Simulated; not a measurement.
# EuFe4As12 (Im-3): from the listed cell to zero pressure, part 2 of 4

Where does the pressure of EuFe4As12 (Im-3) vanish?

DFT r²SCAN, scalar-relativistic, plane waves, PAW. Earlier steps stand in the parts before.

## Step 3: Another level, run 2

The input, input.yaml:

```yaml
crystal:
  lattice:
    - [-4.1754364185, 4.1754364185, 4.1754364185]
    - [4.1754364185, -4.1754364185, 4.1754364185]
    - [4.1754364185, 4.1754364185, -4.1754364185]
  atoms:
    - { symbol: Eu, position: [0.0, 0.0, 0.0], spin: 7.0 }
    - { symbol: Fe, position: [0.5, 0.0, 0.0], spin: 2.5 }
    - { symbol: Fe, position: [0.0, 0.5, 0.0], spin: 2.5 }
    - { symbol: Fe, position: [0.0, 0.0, 0.5], spin: 2.5 }
    - { symbol: Fe, position: [0.5, 0.5, 0.5], spin: 2.5 }
    - { symbol: As, position: [0.5007146433, 0.656423032, 0.8442916113] }
    - { symbol: As, position: [0.4992853567, 0.343576968, 0.1557083887] }
    - { symbol: As, position: [0.8121314208, 0.656423032, 0.1557083887] }
    - { symbol: As, position: [0.1878685792, 0.343576968, 0.8442916113] }
    - { symbol: As, position: [0.8442916113, 0.1878685792, 0.343576968] }
    - { symbol: As, position: [0.1557083887, 0.8121314208, 0.656423032] }
    - { symbol: As, position: [0.1557083887, 0.4992853567, 0.343576968] }
    - { symbol: As, position: [0.8442916113, 0.5007146433, 0.656423032] }
    - { symbol: As, position: [0.656423032, 0.1557083887, 0.8121314208] }
    - { symbol: As, position: [0.343576968, 0.8442916113, 0.1878685792] }
    - { symbol: As, position: [0.343576968, 0.1557083887, 0.4992853567] }
    - { symbol: As, position: [0.656423032, 0.8442916113, 0.5007146433] }
basis:
  ecutwfc: 500
  ecutrho_ratio: 4
kpoints:
  mp_grid: { grid: [6, 6, 6] }
hamiltonian:
  xc: r2scan
scf:
  occupations: { method: gaussian, width: 0.05 }
output:
  forces: true
  stress: true
  eigenvalues: true
  populations: true
magnetization:
  spin_polarized: true
relax:
  f_tol: 0.02
  max_steps: 40
```

Started as:

```bash
$ dft run input.yaml --threads 4 --pin off --max-ram 10240MiB --backend cpu --events-out ev --progress --plain --runs-dir out
```

What it wrote:

```text
[... 1 line left out ...]
Warning: RAYON_NUM_THREADS=4 ignored (pool sized by the plan → 4); use --threads N
Eu: projections on atomic orbitals take those of the free atom [Kr 4d10] 4f7 5s2 5p6 5d0 6s2, of charge +0.00 (hamiltonian.pseudopotentials.projection_atoms); the dataset's partial waves leave at most 1.0e-3 of an orbital's norm unspanned inside its sphere
Engine: dft, aarch64-unknown-linux-gnu
Pseudopotentials: kind: paw
Pseudopotential: Eu, paw, valence charge 17, recommended cutoff 500 eV (meta_gga), Eu.paw
Pseudopotential: Fe, paw, valence charge 16, recommended cutoff 500 eV (meta_gga), Fe.paw
Pseudopotential: As, paw, valence charge 15, recommended cutoff 500 eV (meta_gga), As.paw
Functional definition: r2SCAN
  parameter k0 = 0.174
  parameter k1 = 0.065
  parameter a1 = 4.9479
  exchange = r2scan_x(k0 = k0, k1 = k1, a1 = a1)
  correlation = r2scan_c
Crystal: 17 atoms, lattice volume = 291.183 Å³
Basis set: ecut = 500 eV, 7395 PW (Γ), exchange–correlation on 216×216×216 points (64 copies of the dense FFT grid, shifted against one another)
Bands: 167, of which v1, the nominal top of the filled ones, is band 131 counted from 1 (130 counted from 0)
Symmetry: 24 space group operations
Space group: Im-3 (ITA 204), of the structure as read, at distance tolerance 6.6e-5 Å
Magnetic group: BNS 204.30 (UNI 1532), of the structure as read, at distance tolerance 6.6e-5 Å
k-points: 18 of 216
Non-local potential: Eu, projectors of the file, l = 0: 3, l = 1: 2, l = 2: 2, l = 3: 3
Non-local potential: Fe, projectors of the file, l = 0: 3, l = 1: 2, l = 2: 3, l = 3: 1
Non-local potential: As, projectors of the file, l = 0: 2, l = 1: 2, l = 2: 3, l = 3: 1
PAW form: soft (Blöchl's): semilocal exchange-correlation on the pseudo side does not see the compensation charge
PAW frozen core: Eu, regenerated for the run's functional (the file was generated under x = pbe(κ = 0.804, μ = 0.2195149727645171), c = pbe(β = 0.06672455060314922))
PAW frozen core: Fe, regenerated for the run's functional (the file was generated under x = pbe(κ = 0.804, μ = 0.2195149727645171), c = pbe(β = 0.06672455060314922))
PAW frozen core: As, regenerated for the run's functional (the file was generated under x = pbe(κ = 0.804, μ = 0.2195149727645171), c = pbe(β = 0.06672455060314922))
PAW one-centre angular grid: Eu, 2702 points (default); XC on 160 Gauss nodes
PAW one-centre angular grid: Fe, 590 points (default); XC on 160 Gauss nodes
PAW one-centre angular grid: As, 590 points (default); XC on 160 Gauss nodes
Initial density: superposition of atomic densities (chi_scale 0.1, normalization cell)
Starting moments: Σ|m| = 17 μB on 5 of 17 sites
Initial wavefunctions: pseudopotential atomic-orbital guess
Functional: x = r2scan, c = r2scan; τ floored in thin density (d = 2e-4 eV/Å³)
iter 1 solved again at ethr=1.77e-3 eV; its pass at ethr=3.10e-3 eV (dr2=4.61e0 eV) is discarded
SCF iter   1: F=—  HF=-85096.422213 eV  |F-HF|=—  |Δ(HF+E_count)|=         —  Δρ=2.98e-2 (↑2.98e-2 ↓2.41e-2)  dr2=5.10e0  dr2_τ=4.75e-2  dr2_m=7.34e-1  M=12.586 μB ∫|m|=17.065 μB  β_m=1.00  ethr=1.77e-3  ⟨swp⟩=3.0  Hψ=30777  notcnv=0
Mixer restart at iter 1: flushing history
preconditioner: auto → Kerker (q_TF=auto, 2.679 Å⁻¹)  [metal: Δε(μ)=0.005 eV  Ē_g=10.126 eV  σ=0.050 eV  W_gap=0.06  n_scr=86 (ndim 8)  ℏωp=22.5 eV  f_vac=0.000  D(μ)=21.50/eV (n_scr^D=224)]
spin=Collinear: Kerker preconditioning applied to the charge; magnetization (m = ρ↑ − ρ↓) channel mixes plain (no charge-response kernel on spin).
SCF iter   2: F=—  HF=-85097.234073 eV  |F-HF|=—  |Δ(HF+E_count)|=   8.12e-1  Δρ=1.70e-2 (↑1.40e-2 ↓1.70e-2)  dr2=4.41e0  dr2_τ=1.12e-2  dr2_m=4.12e-2  M=11.350 μB ∫|m|=17.273 μB  β_m=1.00  ethr=1.77e-3  ⟨swp⟩=2.5  Hψ=10450  notcnv=0  defer=863  κ⁻¹=1.0e0(r=1)
SCF iter   3: F=—  HF=-85098.730517 eV  |F-HF|=—  |Δ(HF+E_count)|=    1.50e0  Δρ=1.64e-2 (↑1.26e-2 ↓1.64e-2)  dr2=4.17e0  dr2_τ=6.45e-3  dr2_m=6.33e-2  M=10.941 μB ∫|m|=17.019 μB  β_m=1.00  ethr=1.69e-3  ⟨swp⟩=2.0  Hψ=7348  notcnv=0  defer=869  κ⁻¹=1.7e-2(r=2)
SCF iter   4: F=—  HF=-85101.640885 eV  |F-HF|=—  |Δ(HF+E_count)|=    2.91e0  Δρ=1.14e-2 (↑9.27e-3 ↓1.14e-2)  dr2=2.48e0  dr2_τ=3.30e-3  dr2_m=5.50e-2  M=9.853 μB ∫|m|=15.891 μB  β_m=1.00  ethr=1.60e-3  ⟨swp⟩=2.5  Hψ=7628  notcnv=0  defer=868  κ⁻¹=1.1e-2(r=3)
SCF iter   5: F=—  HF=-85100.499949 eV  |F-HF|=—  |Δ(HF+E_count)|=    1.14e0  Δρ=8.76e-3 (↑6.88e-3 ↓8.76e-3)  dr2=3.18e-1  dr2_τ=8.36e-3  dr2_m=1.95e-2  M=8.761 μB ∫|m|=13.009 μB  β_m=0.83  ethr=9.50e-4  ⟨swp⟩=3.0  Hψ=10939  notcnv=0  defer=863  κ⁻¹=2.5e-3(r=4)
SCF iter   6: F=—  HF=-85102.431756 eV  |F-HF|=—  |Δ(HF+E_count)|=    1.93e0  Δρ=9.15e-3 (↑9.15e-3 ↓3.59e-3)  dr2=1.70e-1  dr2_τ=1.94e-3  dr2_m=6.57e-2  M=8.815 μB ∫|m|=12.760 μB  β_m=1.00  ethr=1.22e-4  ⟨swp⟩=3.0  Hψ=12202  notcnv=0  defer=902  κ⁻¹=2.0e-3(r=5)
SCF iter   7: F=—  HF=-85103.789229 eV  |F-HF|=—  |Δ(HF+E_count)|=         —  Δρ=2.45e-2 (↑2.37e-2 ↓2.45e-2)  dr2=1.00e-1  dr2_τ=2.01e-2  dr2_m=1.51e0  M=8.282 μB ∫|m|=10.016 μB  β_m=1.00  ethr=6.50e-5  ⟨swp⟩=2.4  Hψ=11339  notcnv=0  defer=908
Mixer restart at iter 7: flushing history
SCF iter   8: F=—  HF=-85103.314566 eV  |F-HF|=—  |Δ(HF+E_count)|=   4.75e-1  Δρ=8.73e-3 (↑8.73e-3 ↓5.81e-3)  dr2=5.30e-1  dr2_τ=1.81e-3  dr2_m=6.73e-3  M=8.348 μB ∫|m|=9.904 μB  β_m=1.00  ethr=1.92e-5  ⟨swp⟩=2.5  Hψ=11614  notcnv=0  defer=908
SCF iter   9: F=—  HF=-85103.337525 eV  |F-HF|=—  |Δ(HF+E_count)|=   2.30e-2  Δρ=2.35e-3 (↑2.35e-3 ↓2.23e-3)  dr2=7.05e-2  dr2_τ=1.08e-3  dr2_m=3.09e-4  M=8.349 μB ∫|m|=9.887 μB  β_m=1.00  ethr=1.92e-5  ⟨swp⟩=2.4  Hψ=11507  notcnv=0  defer=911  κ⁻¹=1.0e0(r=1)
SCF iter  10: F=—  HF=-85103.352536 eV  |F-HF|=—  |Δ(HF+E_count)|=   1.50e-2  Δρ=1.00e-3 (↑1.00e-3 ↓8.94e-4)  dr2=1.23e-2  dr2_τ=4.27e-5  dr2_m=6.16e-5  M=8.344 μB ∫|m|=9.861 μB  β_m=1.00  ethr=1.92e-5  ⟨swp⟩=2.1  Hψ=7884  notcnv=0  defer=913  κ⁻¹=9.9e-3(r=2)
SCF iter  11: F=—  HF=-85103.353828 eV  |F-HF|=—  |Δ(HF+E_count)|=   1.29e-3  Δρ=6.52e-4 (↑6.38e-4 ↓6.52e-4)  dr2=4.13e-3  dr2_τ=2.79e-5  dr2_m=7.03e-5  M=8.337 μB ∫|m|=9.829 μB  β_m=1.00  ethr=4.73e-6  ⟨swp⟩=2.0  Hψ=7144  notcnv=0  defer=913  κ⁻¹=1.5e-3(r=3)
SCF iter  12: F=—  HF=-85103.353390 eV  |F-HF|=—  |Δ(HF+E_count)|=   4.39e-4  Δρ=5.39e-4 (↑4.40e-4 ↓5.39e-4)  dr2=2.14e-3  dr2_τ=1.17e-5  dr2_m=1.66e-5  M=8.317 μB ∫|m|=9.758 μB  β_m=1.00  ethr=1.58e-6  ⟨swp⟩=2.0  Hψ=11106  notcnv=0  defer=913  κ⁻¹=2.1e-4(r=4)
SCF iter  13: F=—  HF=-85103.355004 eV  |F-HF|=—  |Δ(HF+E_count)|=   1.61e-3  Δρ=3.54e-4 (↑2.68e-4 ↓3.54e-4)  dr2=1.13e-3  dr2_τ=3.63e-6  dr2_m=2.19e-5  M=8.309 μB ∫|m|=9.748 μB  β_m=1.00  ethr=8.21e-7  ⟨swp⟩=2.0  Hψ=6751  notcnv=0  defer=913  κ⁻¹=4.9e-5(r=5)
SCF iter  14: F=—  HF=-85103.355064 eV  |F-HF|=—  |Δ(HF+E_count)|=   5.96e-5  Δρ=3.36e-4 (↑2.47e-4 ↓3.36e-4)  dr2=1.01e-3  dr2_τ=3.17e-6  dr2_m=2.02e-5  M=8.309 μB ∫|m|=9.748 μB  β_m=1.00  ethr=4.33e-7  ⟨swp⟩=1.0  Hψ=6012  notcnv=0  defer=913  κ⁻¹=1.0e-6(r=6)
SCF iter  15: F=—  HF=-85103.355356 eV  |F-HF|=—  |Δ(HF+E_count)|=   2.92e-4  Δρ=2.70e-4 (↑2.70e-4 ↓2.23e-4)  dr2=6.37e-4  dr2_τ=3.97e-6  dr2_m=3.56e-5  M=8.302 μB ∫|m|=9.734 μB  β_m=1.00  ethr=3.88e-7  ⟨swp⟩=1.5  Hψ=6461  notcnv=0  defer=913  κ⁻¹=1.0e-6(r=7)
SCF iter  16: F=—  HF=-85105.207578 eV  |F-HF|=—  |Δ(HF+E_count)|=         —  Δρ=4.65e-2 (↑4.65e-2 ↓4.52e-2)  dr2=1.16e-2  dr2_τ=8.58e-2  dr2_m=5.62e0  M=5.069 μB ∫|m|=8.711 μB  β_m=1.00  ethr=2.44e-7  ⟨swp⟩=2.0  Hψ=8699  notcnv=0  defer=913
Mixer restart at iter 16: flushing history
SCF iter  17: F=—  HF=-85103.585339 eV  |F-HF|=—  |Δ(HF+E_count)|=    1.62e0  Δρ=9.08e-3 (↑5.88e-3 ↓9.08e-3)  dr2=2.74e-2  dr2_τ=1.53e-3  dr2_m=1.48e-1  M=5.013 μB ∫|m|=9.319 μB  β_m=1.00  ethr=1.92e-5  ⟨swp⟩=3.5  Hψ=12333  notcnv=0  defer=914
SCF iter  18: F=—  HF=-85103.573375 eV  |F-HF|=—  |Δ(HF+E_count)|=         —  Δρ=3.01e-3 (↑2.79e-3 ↓3.01e-3)  dr2=2.08e-3  dr2_τ=5.76e-4  dr2_m=2.14e-2  M=5.010 μB ∫|m|=9.664 μB  β_m=1.00  ethr=1.05e-5  ⟨swp⟩=2.1  Hψ=12038  notcnv=0  defer=904
Mixer restart at iter 18: flushing history
SCF iter  19: F=—  HF=-85103.576576 eV  |F-HF|=—  |Δ(HF+E_count)|=   3.20e-3  Δρ=1.88e-3 (↑1.88e-3 ↓1.58e-3)  dr2=1.80e-3  dr2_τ=1.12e-4  dr2_m=6.90e-3  M=5.009 μB ∫|m|=9.867 μB  β_m=1.00  ethr=7.95e-7  ⟨swp⟩=2.0  Hψ=10835  notcnv=0  defer=904  κ⁻¹=1.0e0(r=1)
SCF iter  20: F=—  HF=-85103.600267 eV  |F-HF|=—  |Δ(HF+E_count)|=   2.37e-2  Δρ=9.49e-4 (↑9.49e-4 ↓6.59e-4)  dr2=2.27e-3  dr2_τ=1.45e-5  dr2_m=6.39e-4  M=5.009 μB ∫|m|=10.125 μB  β_m=1.00  ethr=6.91e-7  ⟨swp⟩=2.2  Hψ=11107  notcnv=0  defer=904  κ⁻¹=1.2e-2(r=2)
SCF iter  21: F=—  HF=-85103.634796 eV  |F-HF|=—  |Δ(HF+E_count)|=   3.45e-2  Δρ=4.62e-4 (↑4.62e-4 ↓3.97e-4)  dr2=1.59e-3  dr2_τ=3.57e-6  dr2_m=5.45e-5  M=5.009 μB ∫|m|=10.326 μB  β_m=1.00  ethr=6.91e-7  ⟨swp⟩=3.0  Hψ=12991  notcnv=0  defer=904  κ⁻¹=2.5e-3(r=3)
SCF iter  22: F=—  HF=-85103.638707 eV  |F-HF|=—  |Δ(HF+E_count)|=   3.91e-3  Δρ=2.12e-4 (↑2.12e-4 ↓1.90e-4)  dr2=8.28e-4  dr2_τ=2.77e-6  dr2_m=8.35e-6  M=5.009 μB ∫|m|=10.411 μB  β_m=1.00  ethr=6.09e-7  ⟨swp⟩=2.0  Hψ=11033  notcnv=0  defer=904  κ⁻¹=1.3e-3(r=4)
SCF iter  23: F=—  HF=-85103.638827 eV  |F-HF|=—  |Δ(HF+E_count)|=   1.20e-4  Δρ=1.88e-4 (↑8.05e-5 ↓1.88e-4)  dr2=1.09e-4  dr2_τ=1.50e-6  dr2_m=3.20e-5  M=5.009 μB ∫|m|=10.386 μB  β_m=1.00  ethr=3.17e-7  ⟨swp⟩=2.0  Hψ=10802  notcnv=0  defer=904  κ⁻¹=2.7e-4(r=5)
SCF iter  24: F=—  HF=-85103.638833 eV  |F-HF|=—  |Δ(HF+E_count)|=   6.34e-6  Δρ=1.10e-4 (↑6.23e-5 ↓1.10e-4)  dr2=8.52e-5  dr2_τ=5.04e-7  dr2_m=3.82e-6  M=5.009 μB ∫|m|=10.389 μB  β_m=1.00  ethr=4.19e-8  ⟨swp⟩=2.0  Hψ=10767  notcnv=0  defer=904  κ⁻¹=2.2e-4(r=6)
SCF iter  25: F=—  HF=-85103.638742 eV  |F-HF|=—  |Δ(HF+E_count)|=   9.11e-5  Δρ=6.16e-5 (↑5.02e-5 ↓6.16e-5)  dr2=3.20e-5  dr2_τ=1.96e-7  dr2_m=1.90e-6  M=5.009 μB ∫|m|=10.384 μB  β_m=1.00  ethr=3.27e-8  ⟨swp⟩=2.0  Hψ=10713  notcnv=0  defer=904  κ⁻¹=1.1e-4(r=7)
SCF iter  26: F=—  HF=-85103.638875 eV  |F-HF|=—  |Δ(HF+E_count)|=   1.32e-4  Δρ=4.21e-5 (↑3.02e-5 ↓4.21e-5)  dr2=3.46e-6  dr2_τ=7.77e-8  dr2_m=1.85e-6  M=5.009 μB ∫|m|=10.411 μB  β_m=1.00  ethr=1.23e-8  ⟨swp⟩=3.0  Hψ=13403  notcnv=0  defer=904  κ⁻¹=2.7e-5(r=8)
SCF iter  27: F=—  HF=-85103.638905 eV  |F-HF|=—  |Δ(HF+E_count)|=   2.98e-5  Δρ=3.44e-5 (↑1.94e-5 ↓3.44e-5)  dr2=3.41e-6  dr2_τ=3.97e-8  dr2_m=6.76e-7  M=5.009 μB ∫|m|=10.406 μB  β_m=1.00  ethr=1.33e-9  ⟨swp⟩=2.0  Hψ=10802  notcnv=0  defer=904  κ⁻¹=5.7e-5(r=8)
SCF iter  28: F=—  HF=-85103.638932 eV  |F-HF|=—  |Δ(HF+E_count)|=   2.70e-5  Δρ=1.71e-5 (↑1.46e-5 ↓1.71e-5)  dr2=1.02e-6  dr2_τ=1.12e-8  dr2_m=3.01e-7  M=5.009 μB ∫|m|=10.403 μB  β_m=1.00  ethr=1.31e-9  ⟨swp⟩=3.0  Hψ=11258  notcnv=0  defer=904  κ⁻¹=1.1e-4(r=8)
SCF iter  29: F=—  HF=-85103.638937 eV  |F-HF|=—  |Δ(HF+E_count)|=   5.06e-6  Δρ=1.28e-5 (↑1.28e-5 ↓1.07e-5)  dr2=5.36e-7  dr2_τ=4.20e-9  dr2_m=2.12e-7  M=5.009 μB ∫|m|=10.402 μB  β_m=1.00  ethr=3.92e-10  ⟨swp⟩=2.0  Hψ=10721  notcnv=0  defer=904  κ⁻¹=1.5e-5(r=8)
SCF iter  30: F=—  HF=-85103.638937 eV  |F-HF|=—  |Δ(HF+E_count)|=   1.08e-7  Δρ=9.06e-6 (↑9.06e-6 ↓6.90e-6)  dr2=2.59e-7  dr2_τ=3.63e-9  dr2_m=9.44e-8  M=5.009 μB ∫|m|=10.401 μB  β_m=1.00  ethr=2.05e-10  ⟨swp⟩=2.0  Hψ=10714  notcnv=0  defer=904  κ⁻¹=8.1e-6(r=8)
SCF iter  31: F=-85103.638940 eV  HF=-85103.638935 eV  |F-HF|=4.31e-6  |Δ(HF+E_count)|=   1.40e-6  Δρ=2.00e-5 (↑2.00e-5 ↓9.11e-6)  dr2=7.02e-7  dr2_τ=1.66e-8  dr2_m=4.98e-7  M=5.009 μB ∫|m|=10.402 μB  ethr=9.92e-11  ⟨swp⟩=8.4  Hψ=28278  notcnv=0
SCF 1 converged in 31 iterations: F = -85103.638940 eV  dr2 = 7.02e-7
relax step   1: F+E_penalty+E_count = -85103.63893973 eV  Δ(F+E_penalty+E_count) = +0.000e0 eV  max|allowed force component| = 1.788e-1 eV/Å  Δτ_max = 0.0000 Å  (31 SCF iters, dr2 threshold 1.00e-5 eV, accepted)
[... 23 lines left out ...]
relax step   2: F+E_penalty+E_count = -85103.65987369 eV  Δ(F+E_penalty+E_count) = -2.093e-2 eV  max|allowed force component| = 2.356e-2 eV/Å  Δτ_max = 0.0155 Å  (15 SCF iters, dr2 threshold 2.00e-6 eV, accepted)
[... 15 lines left out ...]
relax step   3: F+E_penalty+E_count = -85103.66021784 eV  Δ(F+E_penalty+E_count) = -3.442e-4 eV  max|allowed force component| = 3.124e-3 eV/Å  Δτ_max = 0.0024 Å  (11 SCF iters, accepted)
[... 3 lines left out ...]
spin=Collinear: Kerker preconditioning applied to the charge; magnetization (m = ρ↑ − ρ↓) channel mixes plain (no charge-response kernel on spin).
[... 1 line left out ...]
the starting moments were not kept: 4 of 5 ended reversed and 1 kept their direction, counting a site from 0.1 μB. The largest reversed, site 2 (counted from 0, in the order of the report's site_moments_mub), started with +2.5 μB and closes at -6.2e-1 μB in its sphere.
SCF 4 converged in 2 iterations: F = -85103.660218 eV  dr2 = 7.38e-9
SCF converged after 2 iterations
Stability not checked: this state was not tested for a lower state beside it, because the mixer in use, unlike msr1, does not test its closes by its own steps (another_mixer; see scf.mixing.algorithm and scf.lower_state_search)
Magnetization: 5.0093 μB (133.0046 up, 127.9954 down)
Absolute magnetization: 10.4450 μB (∫|ρ↑−ρ↓|, with the PAW one-centre terms)
Spin contamination: 2.0657 ħ² per cell (⟨S²⟩ above its minimum at these occupations)
Per-site moments (μB) at R_I (Å): [(6.778315275942218, 1.3000506275212158), (-0.6230188100342509, 0.9784567851837954), (-0.623018810034251, 0.9784567851837952), (-0.6230188100342492, 0.9784567851837954), (-0.6230188100342499, 0.9784567851837954), (0.0224134895529711, 0.9784567851837955), (0.022413489552971375, 0.9784567851837954), (0.02241348955297127, 0.9784567851837954), (0.022413489552971018, 0.9784567851837954), (0.02241348955297181, 0.9784567851837955), (0.02241348955297177, 0.9784567851837954), (0.022413489552971705, 0.9784567851837954), (0.022413489552971934, 0.9784567851837955), (0.022413489552971337, 0.9784567851837954), (0.02241348955297122, 0.9784567851837952), (0.022413489552971445, 0.9784567851837954), (0.02241348955297126, 0.9784567851837958)]
Free energy (F): -85103.660218 eV
Harris-Foulkes:  -85103.660218 eV  (|F-HF|=3.58e-9)
Internal energy: -85103.648629 eV  (E = F + TS)
E sigma→0 (E₀):  -85103.654424 eV
Entropy (-TS):   -0.011589 eV (-0.682 meV/atom)
Fermi energy:    13.572298 eV
--- Per-component energies (eV) ---
  E_band       = -3505.417596
  E_kinetic    = 3020.806644
  E_local      = -29781.953543  (includes V_loc(G=0)·N_el)
  E_nonlocal   = -6702.356227
  E_hartree    = 15311.704518
  E_xc         = -1527.331666
  E_vxc        = -1930.379871  (∫ρ·V_xc dr)
  E_paw        = -34084.743439  (= ΣΔE_a)
  E_vpaw       = 1149.458423  (= ΣTr[D̂ρ^β])
  E_aug_tail   = 0.000933  (compensation charges beyond the density's cutoff)
  E_vtau       = 115.604556  (kinetic-family band-sum trace: ∫τ·v_τ [+ j·A + Jᵃ·Aᵃ] dr)
  E_ewald      = -31321.409799
  E_core_change = -18.366049  (= ΣΔE_core)
  E_smearing   = -0.011589  (= −TS)
  E_closure    = 0.000000  (closes the sum)
  Σ components = -85103.660218   (vs F -85103.660218, Δ=0.00e0)
--- Forces (eV/Å), atoms counted from 1 ---
  atom   1  Eu     0.00000000    -0.00000000    -0.00000000
  atom   2  Fe     0.00000000    -0.00000000    -0.00000000
  atom   3  Fe     0.00000000    -0.00000000     0.00000000
  atom   4  Fe     0.00000000    -0.00000000     0.00000000
  atom   5  Fe     0.00000000    -0.00000000    -0.00000000
  atom   6  As     0.00000000     0.00122894     0.00312314
  atom   7  As    -0.00000000    -0.00122894    -0.00312314
  atom   8  As    -0.00000000    -0.00122894     0.00312314
  atom   9  As     0.00000000     0.00122894    -0.00312314
  atom  10  As    -0.00312314     0.00000000     0.00122894
  atom  11  As     0.00312314    -0.00000000    -0.00122894
  atom  12  As    -0.00312314    -0.00000000    -0.00122894
  atom  13  As     0.00312314    -0.00000000     0.00122894
  atom  14  As    -0.00122894     0.00312314     0.00000000
  atom  15  As     0.00122894    -0.00312314    -0.00000000
  atom  16  As    -0.00122894    -0.00312314    -0.00000000
  atom  17  As     0.00122894     0.00312314    -0.00000000
  max |Σ_I F_I| component: 3.29e-18 eV/Å
--- Stress (GPa, compression-positive) ---
       -1.919350      -0.000000       0.000000
       -0.000000      -1.919350      -0.000000
        0.000000      -0.000000      -1.919350
  P = ⅓ Tr σ = -1.9193 GPa (-19.193 kbar)
--- Band table (eV; the first three rows and the last of 36) ---
[... 4 lines left out ...]
--- Relaxed structure (3 steps of the walk, 3 accepted, 0 SCFs on fresh bases) ---
  F+E_penalty+E_count = -85103.66021784 eV   max|allowed force component| = 3.124e-3 eV/Å
  atoms:
    - { symbol: Eu, position: [8.859056480270568e-20, 5.57509588844614e-20, 8.935427656824634e-20] }
    - { symbol: Fe, position: [0.5, 0.0, 0.0] }
    - { symbol: Fe, position: [0.0, 0.5, 0.0] }
    - { symbol: Fe, position: [0.0, 0.0, 0.5] }
    - { symbol: Fe, position: [0.5, 0.5, 0.5] }
    - { symbol: As, position: [0.5014972809253084, 0.6554072813121606, 0.8460899996131479] }
    - { symbol: As, position: [0.4985027190746917, 0.3445927186878394, 0.15391000038685224] }
    - { symbol: As, position: [0.8093172816990128, 0.6554072813121605, 0.15391000038685224] }
    - { symbol: As, position: [0.19068271830098724, 0.34459271868783947, 0.8460899996131478] }
    - { symbol: As, position: [0.8460899996131478, 0.1906827183009872, 0.3445927186878394] }
    - { symbol: As, position: [0.1539100003868523, 0.8093172816990128, 0.6554072813121605] }
    - { symbol: As, position: [0.1539100003868522, 0.4985027190746917, 0.34459271868783947] }
    - { symbol: As, position: [0.8460899996131479, 0.5014972809253084, 0.6554072813121605] }
    - { symbol: As, position: [0.6554072813121605, 0.1539100003868523, 0.8093172816990128] }
    - { symbol: As, position: [0.34459271868783947, 0.8460899996131477, 0.19068271830098718] }
    - { symbol: As, position: [0.34459271868783947, 0.15391000038685224, 0.4985027190746917] }
    - { symbol: As, position: [0.6554072813121605, 0.8460899996131479, 0.5014972809253084] }
--- Löwdin populations: 17 sites ---
  site symbol       q [e]    m [muB]
     0     Eu     17.1199     7.0326
     1     Fe     15.6543    -0.6489
     2     Fe     15.6543    -0.6489
     3     Fe     15.6543    -0.6489
     4     Fe     15.6543    -0.6489
     5     As     15.0148     0.0437
     6     As     15.0148     0.0437
     7     As     15.0148     0.0437
     8     As     15.0148     0.0437
     9     As     15.0148     0.0437
    10     As     15.0148     0.0437
    11     As     15.0148     0.0437
    12     As     15.0148     0.0437
    13     As     15.0148     0.0437
    14     As     15.0148     0.0437
    15     As     15.0148     0.0437
    16     As     15.0148     0.0437
  spilling = 0.004157 (of n_electrons = 261.000000)
```

It took 8.3 min on 4 threads of Arm Neoverse V1, shared host; peak memory 3.9 GiB.

How the relaxation went:

```
step  energy from step 1 (meV/atom)  largest force component (eV/Å)
   1                            0.0                           0.179
   2                           -1.2                           0.024
   3                           -1.3                           0.003
```

Step 1 is the start. The run keeps the 24 symmetry operations that it found, so it can't reach a distortion that breaks them.

In short: volume 17.128 Å³/atom, pressure -1.92 GPa, a metal on this mesh, moments in the atoms' spheres Eu 6.78; Fe -0.62 μB.

(Part 2 of 4 ends here.)
